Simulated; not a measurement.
# CrCu3Ni: one candidate structure, part 2 of 2

Where does CrCu3Ni go from the start given, cubic perovskite type (Pm-3m, No. 221)?

DFT PBE, scalar-relativistic, plane waves, PAW.

## (4) Full relaxation

Contents of input.yaml:

```yaml
crystal:
  lattice:
    - [4.3582508324, 0.0, 0.0]
    - [0.0, 4.3582508324, 0.0]
    - [0.0, 0.0, 4.3582508324]
  atoms:
    - { symbol: Cr, position: [0.0, 0.0, 0.0], spin: 4.42 }
    - { symbol: Cu, position: [0.0, 0.5, 0.5] }
    - { symbol: Cu, position: [0.5, 0.0, 0.5] }
    - { symbol: Cu, position: [0.5, 0.5, 0.0] }
    - { symbol: Ni, position: [0.5, 0.5, 0.5], spin: 0.46 }
basis:
  ecutwfc: 420
kpoints:
  mp_grid: { grid: [10, 10, 10] }
hamiltonian:
  xc: pbe
scf:
  occupations: { method: gaussian, width: 0.1 }
output:
  forces: true
  stress: true
  eigenvalues: true
  populations: true
magnetization:
  spin_polarized: true
relax:
  adjacent_minimum: "off"
  f_tol: 0.01
  max_steps: 80
  cell: { stress_tol: 0.05 }
```

Run with:

```sh
$ dft run input.yaml --threads 1 --pin off --max-ram 2560MiB --backend cpu --events-out ev --progress --plain --runs-dir out
```

What it wrote (excerpt; [...] marks lines left out):

```text
Warning: RAYON_NUM_THREADS=1 ignored (pool sized by the plan → 1); use --threads N
[...]
Pseudopotentials: kind: paw
Pseudopotential: Cr, paw, valence charge 14, recommended cutoff 420 eV (normal), Cr.paw
Pseudopotential: Cu, paw, valence charge 19, recommended cutoff 420 eV (normal), Cu.paw
Pseudopotential: Ni, paw, valence charge 18, recommended cutoff 420 eV (normal), Ni.paw
Functional definition: PBE
[...]
Crystal: 5 atoms, lattice volume = 82.782 Å³
Basis set: ecut = 420 eV, 1647 PW (Γ), exchange–correlation on 60×60×60 points (8 copies of the dense FFT grid, shifted against one another)
Bands: 57, of which v1, the nominal top of the filled ones, is band 45 counted from 1 (44 counted from 0)
Symmetry: 48 space group operations
Space group: Pm-3m (ITA 221), of the structure as read, at distance tolerance 4.4e-5 Å
[...]
--- Relaxed structure (2 steps of the walk, 2 accepted, 1 SCFs on fresh bases) ---
  F+E_penalty+E_count = -29088.24189779 eV   max|allowed force component| = 2.204e-29 eV/Å   (the final SCF, on the basis selected at the relaxed cell)
  cell:  # Å, volume = 82.8415 Å³
    - [4.359291801838714, 1.6049416203226965e-35, 8.024708101613482e-36]
    - [0.0, 4.359291801838714, 8.024708101613482e-36]
    - [8.024708101613482e-36, 8.024708101613482e-36, 4.359291801838714]
  atoms:
    - { symbol: Cr, position: [-2.1577360203014594e-39, -4.944811713190844e-39, 3.596226700502433e-40] }
    - { symbol: Cu, position: [-3.596226700504869e-40, 0.5, 0.5] }
    - { symbol: Cu, position: [0.5, 1.34858501268824e-39, 0.5] }
    - { symbol: Cu, position: [0.5, 0.5, 3.596226700501528e-40] }
    - { symbol: Ni, position: [0.5, 0.5, 0.5] }
--- Löwdin populations: 5 sites ---
  site symbol       q [e]    m [muB]
     0     Cr     13.6870     4.4585
     1     Cu     18.8640    -0.0163
     2     Cu     18.8640    -0.0163
     3     Cu     18.8640    -0.0163
     4     Ni     18.0464     0.2974
  spilling = 0.007580 (of n_electrons = 89.000000)
```

Run time: 2.6 min. Hardware: 1 thread of Arm Neoverse V1, shared host; peak memory 0.67 GiB.

The steps of the relaxation:

```csv
step,E - E(step 1) (eV/cell),largest force component (eV/Å),pressure (GPa),volume (Å³)
1,0.0000,0.0000,0.10,82.78
2,0.0000,0.0000,0.05,82.84
3,0.0000,0.0000,0.05,82.84
```

Step 1 is the start. Step 3 repeats the geometry before it on a plane-wave basis chosen anew for that cell, so its energy need not be comparable with the rows above.

|  | before | after | change |
| --- | --- | --- | --- |
| a (Å) | 4.358 | 4.359 | 0.0 % |
| b (Å) | 4.358 | 4.359 | 0.0 % |
| c (Å) | 4.358 | 4.359 | 0.0 % |
| volume (Å³/atom) | 16.56 | 16.57 | +0.1 % |
| shortest distance (Å) | 2.179 | 2.180 | 0.0 % |
| space group (0.01 Å) | Pm-3m | Pm-3m | same |

Forces and stress were held to the start's 48 operations: a distortion of lower symmetry was not tested.

Per atom:

```
atom  moment in the atom's sphere (μB)  Löwdin electrons
 Cr1                              4.02             13.69
 Cu2                              0.03             18.86
 Cu3                              0.03             18.86
 Cu4                              0.03             18.86
 Ni5                              0.34             18.05
```

The Löwdin counts miss 0.67 of the 89 electrons, which the atomic orbitals do not span, so they are no charges.

## (5) Changing settings: dispersion d3bj

Contents of input.yaml:

```yaml
crystal:
  lattice:
    - [4.3592918018, 0.0, 0.0]
    - [0.0, 4.3592918018, 0.0]
    - [0.0, 0.0, 4.3592918018]
  atoms:
    - { symbol: Cr, position: [0.0, 0.0, 0.0], spin: 4.42 }
    - { symbol: Cu, position: [0.0, 0.5, 0.5] }
    - { symbol: Cu, position: [0.5, 0.0, 0.5] }
    - { symbol: Cu, position: [0.5, 0.5, 0.0] }
    - { symbol: Ni, position: [0.5, 0.5, 0.5], spin: 0.46 }
basis:
  ecutwfc: 420
kpoints:
  mp_grid: { grid: [10, 10, 10] }
hamiltonian:
  xc: pbe
  dispersion: d3bj
scf:
  occupations: { method: gaussian, width: 0.1 }
output:
  forces: true
  eigenvalues: true
  stress: true
magnetization:
  spin_polarized: true
```

Run with:

```sh
$ dft run input.yaml --threads 1 --pin off --max-ram 2560MiB --backend cpu --events-out ev --progress --plain --runs-dir out
```

What it wrote:

```text
Warning: RAYON_NUM_THREADS=1 ignored (pool sized by the plan → 1); use --threads N
[... 10 set-up lines as earlier in the session ...]
Crystal: 5 atoms, lattice volume = 82.841 Å³
Basis set: ecut = 420 eV, 1647 PW (Γ), exchange–correlation on 60×60×60 points (8 copies of the dense FFT grid, shifted against one another)
Bands: 57, of which v1, the nominal top of the filled ones, is band 45 counted from 1 (44 counted from 0)
[... 2 set-up lines as earlier in the session ...]
Magnetic group: BNS 221.92 (UNI 1594), of the structure as read, at distance tolerance 4.4e-5 Å
k-points: 56 of 1000
[... 8 set-up lines as earlier in the session ...]
Starting moments: Σ|m| = 4.88 μB on 2 of 5 sites
[... 2 set-up lines as earlier in the session ...]
SCF iter   1: F=—  HF=-29090.706674 eV  |F-HF|=—  |Δ(HF+E_count)|=         —  Δρ=1.15e-1 (↑1.07e-1 ↓1.15e-1)  dr2=3.06e1  dr2_m=1.02e-1  M=4.506 μB ∫|m|=4.663 μB  β_m=0.30  ethr=3.10e-3  ⟨swp⟩=5.7  Hψ=22689  notcnv=0  defer=12
Mixer restart at iter 1: flushing history
preconditioner: auto → Kerker (q_TF=auto, 2.761 Å⁻¹)  [metal: Δε(μ)=0.004 eV  Ē_g=6.718 eV  σ=0.100 eV  W_gap=0.02  n_scr=26 (ndim 8)  ℏωp=28.6 eV  f_vac=0.002  D(μ)=7.15/eV (n_scr^D=80)]
spin=Collinear: Kerker preconditioning applied to the charge; magnetization (m = ρ↑ − ρ↓) channel mixes plain (no charge-response kernel on spin).
SCF iter   2: F=—  HF=-29090.435818 eV  |F-HF|=—  |Δ(HF+E_count)|=   2.71e-1  Δρ=3.48e-2 (↑3.48e-2 ↓2.57e-2)  dr2=4.22e0  dr2_m=4.14e-2  M=4.334 μB ∫|m|=4.479 μB  β_m=0.29  ethr=3.10e-3  ⟨swp⟩=2.9  Hψ=13689  notcnv=0  defer=520
SCF iter   3: F=—  HF=-29090.120932 eV  |F-HF|=—  |Δ(HF+E_count)|=   3.15e-1  Δρ=2.69e-2 (↑2.03e-2 ↓2.69e-2)  dr2=3.24e0  dr2_m=2.03e-2  M=4.460 μB ∫|m|=4.611 μB  β_m=0.43  ethr=3.10e-3  ⟨swp⟩=2.0  Hψ=10130  notcnv=0  defer=566
SCF iter   4: F=—  HF=-29090.515254 eV  |F-HF|=—  |Δ(HF+E_count)|=   3.94e-1  Δρ=1.39e-2 (↑1.15e-2 ↓1.39e-2)  dr2=1.10e0  dr2_m=6.59e-3  M=4.491 μB ∫|m|=4.661 μB  β_m=0.52  ethr=3.10e-3  ⟨swp⟩=2.1  Hψ=8147  notcnv=0  defer=571
SCF iter   5: F=—  HF=-29090.431806 eV  |F-HF|=—  |Δ(HF+E_count)|=   8.34e-2  Δρ=1.21e-2 (↑9.13e-3 ↓1.21e-2)  dr2=4.53e-1  dr2_m=1.40e-2  M=4.541 μB ∫|m|=4.729 μB  β_m=0.47  ethr=1.24e-3  ⟨swp⟩=2.5  Hψ=10203  notcnv=0  defer=586
SCF iter   6: F=—  HF=-29090.346557 eV  |F-HF|=—  |Δ(HF+E_count)|=   8.52e-2  Δρ=1.06e-2 (↑7.96e-3 ↓1.06e-2)  dr2=1.42e-1  dr2_m=9.88e-3  M=4.647 μB ∫|m|=4.860 μB  β_m=0.48  ethr=5.09e-4  ⟨swp⟩=2.1  Hψ=9610  notcnv=0  defer=585
SCF iter   7: F=—  HF=-29090.389451 eV  |F-HF|=—  |Δ(HF+E_count)|=   4.29e-2  Δρ=7.36e-3 (↑2.93e-3 ↓7.36e-3)  dr2=4.06e-2  dr2_m=7.95e-3  M=4.671 μB ∫|m|=4.891 μB  β_m=0.74  ethr=1.60e-4  ⟨swp⟩=2.0  Hψ=8511  notcnv=0  defer=588
SCF iter   8: F=—  HF=-29090.401645 eV  |F-HF|=—  |Δ(HF+E_count)|=   1.22e-2  Δρ=9.72e-4 (↑5.59e-4 ↓9.72e-4)  dr2=1.20e-3  dr2_m=2.90e-4  M=4.693 μB ∫|m|=4.931 μB  β_m=0.83  ethr=4.56e-5  ⟨swp⟩=2.1  Hψ=10069  notcnv=0  defer=588
SCF iter   9: F=—  HF=-29090.401563 eV  |F-HF|=—  |Δ(HF+E_count)|=   8.20e-5  Δρ=3.77e-4 (↑3.77e-4 ↓2.61e-4)  dr2=1.99e-4  dr2_m=3.49e-5  M=4.701 μB ∫|m|=4.946 μB  β_m=0.92  ethr=1.35e-6  ⟨swp⟩=2.0  Hψ=10082  notcnv=0  defer=588
SCF iter  10: F=—  HF=-29090.401565 eV  |F-HF|=—  |Δ(HF+E_count)|=   1.45e-6  Δρ=9.17e-5 (↑6.53e-5 ↓9.17e-5)  dr2=5.86e-6  dr2_m=3.63e-6  M=4.705 μB ∫|m|=4.953 μB  β_m=0.96  ethr=2.24e-7  ⟨swp⟩=2.2  Hψ=7939  notcnv=0  defer=588
SCF iter  11: F=—  HF=-29090.401681 eV  |F-HF|=—  |Δ(HF+E_count)|=   1.16e-4  Δρ=3.74e-5 (↑3.62e-5 ↓3.74e-5)  dr2=3.72e-6  dr2_m=1.90e-7  M=4.706 μB ∫|m|=4.954 μB  β_m=0.98  ethr=6.58e-9  ⟨swp⟩=2.0  Hψ=9013  notcnv=0  defer=588
SCF iter  12: F=—  HF=-29090.401682 eV  |F-HF|=—  |Δ(HF+E_count)|=   3.58e-7  Δρ=6.03e-6 (↑6.03e-6 ↓4.93e-6)  dr2=1.10e-7  dr2_m=2.12e-9  M=4.706 μB ∫|m|=4.954 μB  β_m=0.99  ethr=4.18e-9  ⟨swp⟩=2.0  Hψ=7717  notcnv=0  defer=588
SCF iter  13: F=—  HF=-29090.401682 eV  |F-HF|=—  |Δ(HF+E_count)|=   1.23e-7  Δρ=1.81e-5 (↑1.81e-5 ↓1.58e-5)  dr2=6.20e-7  dr2_m=2.20e-8  M=4.706 μB ∫|m|=4.954 μB  β_m=0.99  ethr=1.24e-10  ⟨swp⟩=2.0  Hψ=11393  notcnv=0  defer=588
SCF iter  14: F=—  HF=-29090.401682 eV  |F-HF|=—  |Δ(HF+E_count)|=   5.56e-8  Δρ=2.07e-5 (↑9.48e-6 ↓2.07e-5)  dr2=5.49e-7  dr2_m=3.93e-8  M=4.706 μB ∫|m|=4.954 μB  β_m=0.74  ethr=1.24e-10  ⟨swp⟩=2.0  Hψ=11056  notcnv=0  defer=588
SCF iter  15: F=—  HF=-29090.401682 eV  |F-HF|=—  |Δ(HF+E_count)|=   2.84e-8  Δρ=2.76e-6 (↑2.76e-6 ↓2.24e-6)  dr2=1.07e-8  dr2_m=7.25e-10  M=4.706 μB ∫|m|=4.954 μB  β_m=0.78  ethr=1.24e-10  ⟨swp⟩=2.0  Hψ=11044  notcnv=0  defer=588
SCF iter  16: F=-29090.401682 eV  HF=-29090.401682 eV  |F-HF|=2.43e-8  |Δ(HF+E_count)|=   2.44e-9  Δρ=4.07e-6 (↑1.47e-6 ↓4.07e-6)  dr2=2.54e-8  dr2_m=1.57e-9  M=4.706 μB ∫|m|=4.954 μB  ethr=1.20e-11  ⟨swp⟩=7.9  Hψ=25081  notcnv=0
SCF 1 converged in 16 iterations: F = -29090.401682 eV  dr2 = 2.54e-8
SCF converged after 16 iterations
Magnetization: 4.7056 μB (46.8528 up, 42.1472 down)
Absolute magnetization: 4.9616 μB (∫|ρ↑−ρ↓|, with the PAW one-centre terms)
Spin contamination: 0.1635 ħ² per cell (⟨S²⟩ above its minimum at these occupations)
Per-site moments (μB) at R_I (Å): [(4.015755639056174, 1.2715249776172775), (0.03193047148634492, 0.8991039341212502), (0.03193047148634513, 0.8991039341212502), (0.03193047148634546, 0.8991039341212502), (0.33976677982166437, 0.8991039341212502)]
Free energy (F): -29090.401682 eV
Harris-Foulkes:  -29090.401682 eV  (|F-HF|=2.43e-8)
Internal energy: -29090.384763 eV  (E = F + TS)
E sigma→0 (E₀):  -29090.393222 eV
Entropy (-TS):   -0.016918 eV (-3.384 meV/atom)
Fermi energy:    11.017823 eV
--- Per-component energies (eV) ---
  E_band       = -2018.696427
  E_kinetic    = 1522.504681
  E_local      = -21478.393516  (includes V_loc(G=0)·N_el)
  E_nonlocal   = 1904.611288
  E_hartree    = 9402.795081
  E_xc         = -485.090737
  E_vxc        = -623.112737  (∫ρ·V_xc dr)
  E_paw        = -7830.787364  (= ΣΔE_a)
  E_vpaw       = -2149.876363  (= ΣTr[D̂ρ^β])
  E_aug_tail   = 0.001685  (compensation charges beyond the density's cutoff)
  E_ewald      = -12123.866097
  E_disp       = -2.159784  (pairwise vdW)
  E_smearing   = -0.016918  (= −TS)
  E_closure    = 0.000000  (closes the sum)
  Σ components = -29090.401682   (vs F -29090.401682, Δ=0.00e0)
--- Forces (eV/Å), atoms counted from 1 ---
  atom   1  Cr    -0.00000000     0.00000000     0.00000000
  atom   2  Cu     0.00000000    -0.00000000     0.00000000
  atom   3  Cu     0.00000000    -0.00000000    -0.00000000
  atom   4  Cu     0.00000000    -0.00000000     0.00000000
  atom   5  Ni     0.00000000    -0.00000000    -0.00000000
  max |Σ_I F_I| component: 6.27e-28 eV/Å
--- Stress (GPa, compression-positive) ---
       -4.166846       0.000000       0.000000
        0.000000      -4.166846       0.000000
        0.000000       0.000000      -4.166846
  P = ⅓ Tr σ = -4.1668 GPa (-41.668 kbar)
--- Band table (eV; the first three rows and the last of 112) ---
  k-point 0 ↑: bands = ["-100.9804", "-100.9795", "-100.9795", "-91.7972", "-61.3752", "-58.5227", "-58.5227", "-58.5227", "-58.2821", "-58.2821", "-58.2821", "-58.2813", "-58.2813", "-58.2813", "-52.2188", "-52.2188", "-52.2188", "-32.7513", "-32.7513", "-32.7513", "3.8057", "7.1718", "7.1718", "7.2839", "7.2839", "7.2839", "7.4350", "8.1129", "8.1129", "8.8824", "8.8824", "8.8824", "9.3369", "9.3369", "9.3369", "9.4822", "10.0405", "10.0405", "10.6103", "10.6103", "10.6103", "10.7627", "10.7627", "10.7627", "11.0215", "11.0215", "11.5865", "11.5865", "11.5865", "15.0562", "15.8317", "15.8317", "19.1020", "19.1020", "19.1020", "19.5604", "19.5604"]
  k-point 1 ↑: bands = ["-100.9803", "-100.9795", "-100.9795", "-91.7972", "-61.3752", "-58.5227", "-58.5227", "-58.5222", "-58.2821", "-58.2821", "-58.2821", "-58.2813", "-58.2813", "-58.2813", "-52.2194", "-52.2188", "-52.2188", "-32.7514", "-32.7513", "-32.7513", "3.8858", "7.1782", "7.1996", "7.2937", "7.3137", "7.3137", "7.4599", "8.1168", "8.1451", "8.8719", "8.8959", "8.8959", "9.2736", "9.2736", "9.3369", "9.4687", "9.9781", "10.0471", "10.4701", "10.4701", "10.6110", "10.7269", "10.7269", "10.7604", "10.9549", "10.9900", "11.1815", "11.8525", "11.8525", "15.2250", "15.8537", "16.3092", "18.7918", "18.8274", "18.8274", "19.2417", "19.5622"]
  k-point 2 ↑: bands = ["-100.9803", "-100.9795", "-100.9795", "-91.7972", "-61.3752", "-58.5226", "-58.5226", "-58.5211", "-58.2821", "-58.2820", "-58.2820", "-58.2814", "-58.2814", "-58.2813", "-52.2212", "-52.2188", "-52.2188", "-32.7515", "-32.7513", "-32.7513", "4.1209", "7.1942", "7.1965", "7.3200", "7.3999", "7.3999", "7.5947", "8.1151", "8.2377", "8.8438", "8.9334", "8.9334", "9.0939", "9.0939", "9.3370", "9.4278", "9.7039", "10.0670", "10.2666", "10.2666", "10.5247", "10.6132", "10.6388", "10.6388", "10.7540", "10.7896", "10.9026", "12.4174", "12.4174", "15.3603", "15.9212", "17.6353", "18.0031", "18.0031", "18.1279", "18.5798", "19.8705"]
  k-point 55 ↓: bands = ["-100.9221", "-100.9221", "-100.9221", "-91.3757", "-58.4676", "-58.4598", "-58.4598", "-58.2303", "-58.2303", "-58.2303", "-58.2247", "-58.2247", "-58.2247", "-57.4176", "-51.8157", "-51.8157", "-51.8157", "-28.8411", "-28.8411", "-28.8411", "7.4006", "7.4006", "7.4006", "8.2231", "8.6799", "8.7203", "8.7203", "8.7203", "8.7943", "8.7943", "8.7943", "9.0244", "9.0244", "9.0244", "9.2149", "9.2149", "9.4351", "9.4351", "9.4351", "9.5281", "9.5281", "10.9339", "10.9339", "10.9339", "12.3729", "12.3729", "12.3729", "14.0906", "14.0906", "14.7836", "14.8311", "14.8311", "14.8311", "25.0662", "25.0662", "25.0662", "25.7536"]
```

Wall time 58 s (1 thread of Arm Neoverse V1, shared host); peak memory 0.65 GiB.

```
    run     ending                                     energy change  pressure (GPa)  gap (eV)  abs. moment (μB)  force (eV/Å)  cycles     time
 step 4  converged                                                 0             0.0      0.00              4.96          0.00       -  2.6 min
variant  converged  -432.0 meV/atom (offset of the dispersion model)            -4.2      0.00              4.96          0.00      16     58 s
```

Changing the dispersion term moves the energy by -432.0 meV/atom, and the pressure goes from 0.0 to -4.2 GPa. The dispersion term adds attraction between atoms and pulls the pressure down.

## (6) Results

This closing draws on all 2 parts. Changes of volume or cell count from the first structure of part 1.

Formation energies count from the elements, computed with the same settings in runs not shown here.

```
                          quantity                                                                      value
                              cell  a = 4.359 Å, b = 4.359 Å, c = 4.359 Å, α = 90.00°, β = 90.00°, γ = 90.00°
                       space group                                                            Pm-3m (No. 221)
                            volume                                                              16.57 Å³/atom
                   gap on the mesh                                                               none (metal)
formation energy from the elements                                                             +0.952 eV/atom
                    largest moment                                                                    4.02 μB
```

The space group stayed Pm-3m, and from the first guess the volume went from 11.33 to 16.57 Å³/atom. The formation energy of +0.95 eV/atom is positive, so the elements lie lower than this structure; another structure of the compound can lie lower.
